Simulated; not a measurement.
# CoBr3Cl: properties of a relaxed candidate

Program: an electronic-structure code. Level of theory: DFT PBE, scalar-relativistic, plane waves, PAW. These are calculated values, not measurements.

## (1) Starting point

It takes space group Pm-3m (No. 221, cubic). The conventional cell has a = 5.350 Å, b = 5.350 Å, c = 5.350 Å, α = 90.00°, β = 90.00°, γ = 90.00°. Around Co (site symmetry m-3m) lie 12 Br at 3.78 Å. Around Br (site symmetry 4/mmm) lie 2 Cl at 2.67 Å and 4 Co at 3.78 Å. Cl (site symmetry m-3m) has 6 Br at 2.67 Å as nearest neighbours.

As a file:

```cif
data_structure
_symmetry_space_group_name_H-M 'Pm-3m'
_symmetry_Int_Tables_number 221
_cell_length_a 5.3496
_cell_length_b 5.3496
_cell_length_c 5.3496
_cell_angle_alpha 90.000
_cell_angle_beta 90.000
_cell_angle_gamma 90.000
_cell_volume 153.10
loop_
_atom_site_label
_atom_site_type_symbol
_atom_site_symmetry_multiplicity
_atom_site_Wyckoff_symbol
_atom_site_fract_x
_atom_site_fract_y
_atom_site_fract_z
_atom_site_occupancy
Co1 Co 1 a 0.00000 0.00000 0.00000 1
Br1 Br 3 c 0.50000 0.50000 0.00000 1
Cl1 Cl 1 b 0.50000 0.50000 0.50000 1
```

It is the end of an earlier relaxation with the same method, from an invented guess; it needn't be the stable form of this composition. At a tolerance of 0.05 Å it has space group Pm-3m (No. 221); it has 30.62 Å³/atom, an uncorrected energy of +0.92 eV/atom over the elements.

## (2) Electronic structure at the relaxed geometry

input.yaml reads:

```yaml
crystal:
  lattice:
    - [5.3495947942, 0.0, 0.0]
    - [0.0, 5.3495947942, 0.0]
    - [0.0, 0.0, 5.3495947942]
  atoms:
    - { symbol: Co, position: [0.0, 0.0, 0.0], spin: 2.65 }
    - { symbol: Br, position: [0.5, 0.5, 0.0] }
    - { symbol: Br, position: [0.5, 0.0, 0.5] }
    - { symbol: Br, position: [0.0, 0.5, 0.5] }
    - { symbol: Cl, position: [0.5, 0.5, 0.5], spin: -0.12 }
basis:
  ecutwfc: 420
kpoints:
  mp_grid: { grid: [8, 8, 8] }
  band_path:
    path:
      - [[0.0, 0.0, 0.0], [0.0, 0.5, 0.0], [0.5, 0.5, 0.0], [0.0, 0.0, 0.0], [0.5, 0.5, 0.5], [0.0, 0.5, 0.0]]
      - [[0.5, 0.5, 0.5], [0.5, 0.5, 0.0]]
    npoints: 14
hamiltonian:
  xc: pbe
scf:
  occupations: { method: gaussian, width: 0.1 }
  n_extra_bands: 12
output:
  forces: true
  stress: true
  eigenvalues: true
  populations: true
  dos: { projected: true, de: 0.02, nscf_kmesh: { grid: [10, 10, 10] } }
  bader: true
magnetization:
  spin_polarized: true
checkpoint:
  read: start.run
  write: ck
  compress: false
  write_wavefunctions: false
  write_every: 100000
```

Launch:

```bash
$ dft run input.yaml --threads 1 --pin off --max-ram 2048MiB --backend cpu --events-out ev --progress --plain --runs-dir out
```

What time and memory should one allow on 1 thread of Arm Neoverse V2, shared host?

About 6 min, with a peak of 1.5 GiB.
